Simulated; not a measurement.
# InP3: what a guessed cell relaxes into, part 2 of 2

Aim: relax a trial structure of InP3 and see where it ends.

DFT PBE, scalar-relativistic, plane waves, PAW.

### Step 4. Final relaxation

The end of the coarse run is made exact in the group found at a tolerance of 0.06 Å and reduced to its primitive cell.

File input.yaml:

```yaml
crystal:
  lattice:
    - [2.6136820494, 0.0, 0.0]
    - [0.0, 5.324132131, 0.0]
    - [0.0, 0.0, 8.0313852321]
  atoms:
    - { symbol: In, position: [0.0, 0.0, 0.0] }
    - { symbol: P, position: [0.0, 0.5, 0.0] }
    - { symbol: P, position: [0.0, 0.0, 0.3683911678] }
    - { symbol: P, position: [0.0, 0.0, 0.6316088322] }
basis:
  ecutwfc: 420
kpoints:
  mp_grid: { grid: [18, 10, 6] }
hamiltonian:
  xc: pbe
scf:
  occupations: { method: gaussian, width: 0.1 }
output:
  forces: true
  stress: true
  eigenvalues: true
relax:
  adjacent_minimum: "off"
  f_tol: 0.01
  max_steps: 80
  cell: { stress_tol: 0.05 }
```

Run with:

```bash
dft run input.yaml --threads 1 --pin off --max-ram 2560MiB --backend cpu --events-out ev --progress --plain --runs-dir out
```

The log of the run (excerpt; [...] marks lines left out):

```text
Warning: RAYON_NUM_THREADS=1 ignored (pool sized by the plan → 1); use --threads N
[...]
Pseudopotentials: kind: paw
Pseudopotential: In, paw, valence charge 13, recommended cutoff 420 eV (normal), In.paw
Pseudopotential: P, paw, valence charge 5, recommended cutoff 420 eV (normal), P.paw
Functional definition: PBE
[...]
Crystal: 4 atoms, lattice volume = 111.761 Å³
Basis set: ecut = 420 eV, 2187 PW (Γ), exchange–correlation on 36×72×108 points (8 copies of the dense FFT grid, shifted against one another)
Bands: 18, of which v1, the nominal top of the filled ones, is band 14 counted from 1 (13 counted from 0)
Symmetry: 8 space group operations
Space group: Pmmm (ITA 47), of the structure as read, at distance tolerance 4.8e-5 Å
k-points: 240 of 1080
[...]
SCF iter   1: F=—  HF=-7862.303133 eV  |F-HF|=—  |Δ(HF+E_count)|=         —  Δρ=5.64e-3  dr2=1.84e-1  ethr=1.77e-3  ⟨swp⟩=7.9  Hψ=27559  notcnv=0
[...]
  k-point 0: bands = ["-11.0975", "-10.3204", "-10.1031", "-9.7628", "-9.6947", "-9.0371", "-6.8795", "-5.0194", "-1.7558", "-0.0316", "1.3641", "1.8004", "2.0640", "4.0732", "5.1605", "8.0241", "8.7847", "10.4765"]
[...]
--- Relaxed structure (4 steps of the walk, 4 accepted, 1 SCFs on fresh bases) ---
  F+E_penalty+E_count = -7862.32216618 eV   max|allowed force component| = 1.979e-3 eV/Å   (the final SCF, on the basis selected at the relaxed cell)
  cell:  # Å, volume = 112.9508 Å³
    - [2.638824492530377, 5.1206525431879746e-33, -4.9740170190202785e-19]
    - [1.0750203268565835e-32, 5.362725681226159, -1.596564841866213e-33]
    - [-1.5284279447817335e-18, -2.4083976463307606e-33, 7.981660636612346]
  atoms:
    - { symbol: In, position: [-8.209132894192134e-34, -1.7380005539308797e-35, 6.7497831392282346e-21] }
    - { symbol: P, position: [1.537629309985076e-33, 0.5, 6.7497831392282346e-21] }
    - { symbol: P, position: [-5.342577859152763e-19, -4.000288052253667e-34, 0.3715232483552064] }
    - { symbol: P, position: [5.342577859152756e-19, 3.7600782988387617e-34, 0.6284767516447936] }
```

Run time: 1.8 min. Hardware: 1 thread of Intel Xeon Platinum 8488C (Sapphire Rapids), shared host; peak memory 0.7 GiB.

Step by step:

| step | E - E(step 1) (eV/cell) | largest force component (eV/Å) | pressure (GPa) | volume (Å³) |
| --- | --- | --- | --- | --- |
| 1 | 0.0000 | 0.9950 | -0.37 | 111.76 |
| 2 | -0.0401 | 0.2407 | -0.18 | 112.67 |
| 3 | -0.0416 | 0.0597 | 0.06 | 112.95 |
| 4 | -0.0417 | 0.0019 | 0.00 | 112.95 |
| 5 | -0.0419 | 0.0020 | 0.00 | 112.95 |

Step 1 is the start. Step 5 repeats the geometry before it on a plane-wave basis chosen anew for that cell, so its energy need not be comparable with the rows above.

|  | before | after | change |
| --- | --- | --- | --- |
| a (Å) | 2.614 | 2.639 | +1.0 % |
| b (Å) | 5.324 | 5.363 | +0.7 % |
| c (Å) | 8.031 | 7.982 | -0.6 % |
| volume (Å³/atom) | 27.94 | 28.24 | +1.1 % |
| shortest distance (Å) | 2.114 | 2.051 | -3.0 % |
| space group (0.01 Å) | Pmmm | Pmmm | same |

Forces and stress were held to the start's 8 operations: a distortion of lower symmetry was not tested.

### Step 5. The same system, input altered

File input.yaml:

```yaml
crystal:
  lattice:
    - [2.6388244925, 0.0, 0.0]
    - [0.0, 5.3627256812, 0.0]
    - [0.0, 0.0, 7.9816606366]
  atoms:
    - { symbol: In, position: [0.0, 0.0, 0.0] }
    - { symbol: P, position: [0.0, 0.5, 0.0] }
    - { symbol: P, position: [0.0, 0.0, 0.3715232484] }
    - { symbol: P, position: [0.0, 0.0, 0.6284767516] }
basis:
  ecutwfc: 420
kpoints:
  mp_grid: { grid: [18, 10, 6] }
hamiltonian:
  xc: b3-lyp
scf:
  occupations: { method: gaussian, width: 0.1 }
  max_iter: 60
output:
  forces: true
  eigenvalues: true
  stress: true
```

Run with:

```bash
dft run input.yaml --threads 1 --pin off --max-ram 2560MiB --backend cpu --events-out ev --progress --plain --runs-dir out
```

The log of the run:

```text
Error: YAML parse error: error: line 16 column 7: hamiltonian.xc: unknown variant `b3-lyp`, expected one of `lda`, `lda-pw`, `pw92`, `pbe`, `pbesol`, `rpbe`, `revpbe`, `blyp`, `pbe0`, `revpbe0`, `b3lyp`, `b3lyp5`, `hse06`, `wpbeh`, `hiss`, `lc_wpbe`, `cam_b3lyp`, `hf`, `r2scan`, `r2scanh`, `r2scan0`, `r2scan50`
  --> <input>:16:7
   |
14 |   mp_grid: { grid: [18, 10, 6] }
15 | hamiltonian:
16 |   xc: b3-lyp
   |       ^ hamiltonian.xc: unknown variant `b3-lyp`, expected one of `lda`, `lda-pw`, `pw92`, `pbe`, `pbesol`, `rpbe`, `revpbe`, `blyp`, `pbe0`, `revpbe0`, `b3lyp`, `b3lyp5`, `hse06`, `wpbeh`, `hiss`, `lc_wpbe`, `cam_b3lyp`, `hf`, `r2scan`, `r2scanh`, `r2scan0`, `r2scan50`
17 | scf:
18 |   occupations: { method: gaussian, width: 0.1 }
   |
```

It took 0.03 s on 1 thread of Intel Xeon Platinum 8488C (Sapphire Rapids), shared host; peak memory 0.027 GiB.

### Step 6. Why it ended so

The program refused the input before any cycle. It says: «line 16 column 7: hamiltonian.xc: unknown variant `b3-lyp`, expected one of `lda`, `lda-pw`, `pw92`, `pbe`, `pbesol`, `rpbe`, `revpbe`, `blyp`, ...»

In the input, hamiltonian.xc is b3-lyp. No functional of that name is defined in this program.

Any name on the list would pass the check; a listed functional of a like name need not be the same functional.

### Step 7. Outcome

What follows sums up all 2 parts. Changes of volume or cell count from the first structure of part 1.

| quantity | value |
| --- | --- |
| symmetry at the end (tolerance 0.05 Å) | space group Pmmm (No. 47) |
| conventional cell | a = 2.639 Å, b = 5.363 Å, c = 7.982 Å, α = 90.00°, β = 90.00°, γ = 90.00° |
| volume | 28.24 Å³/atom |
| energy over the elements, black P | +0.64 eV/atom |
| gap on the mesh | none (metal) |

What this shows: The space group Pmmm (No. 47) is kept, and the volume per atom grows by 15.2 % from the first guess. With a positive formation energy it can't be a ground state. No finished test with a distortion of lower symmetry is shown, so the end may be a saddle point. Where forces pass 15 eV/Å atoms stand far too close, the PAW spheres overlap strongly and those numbers are rough.
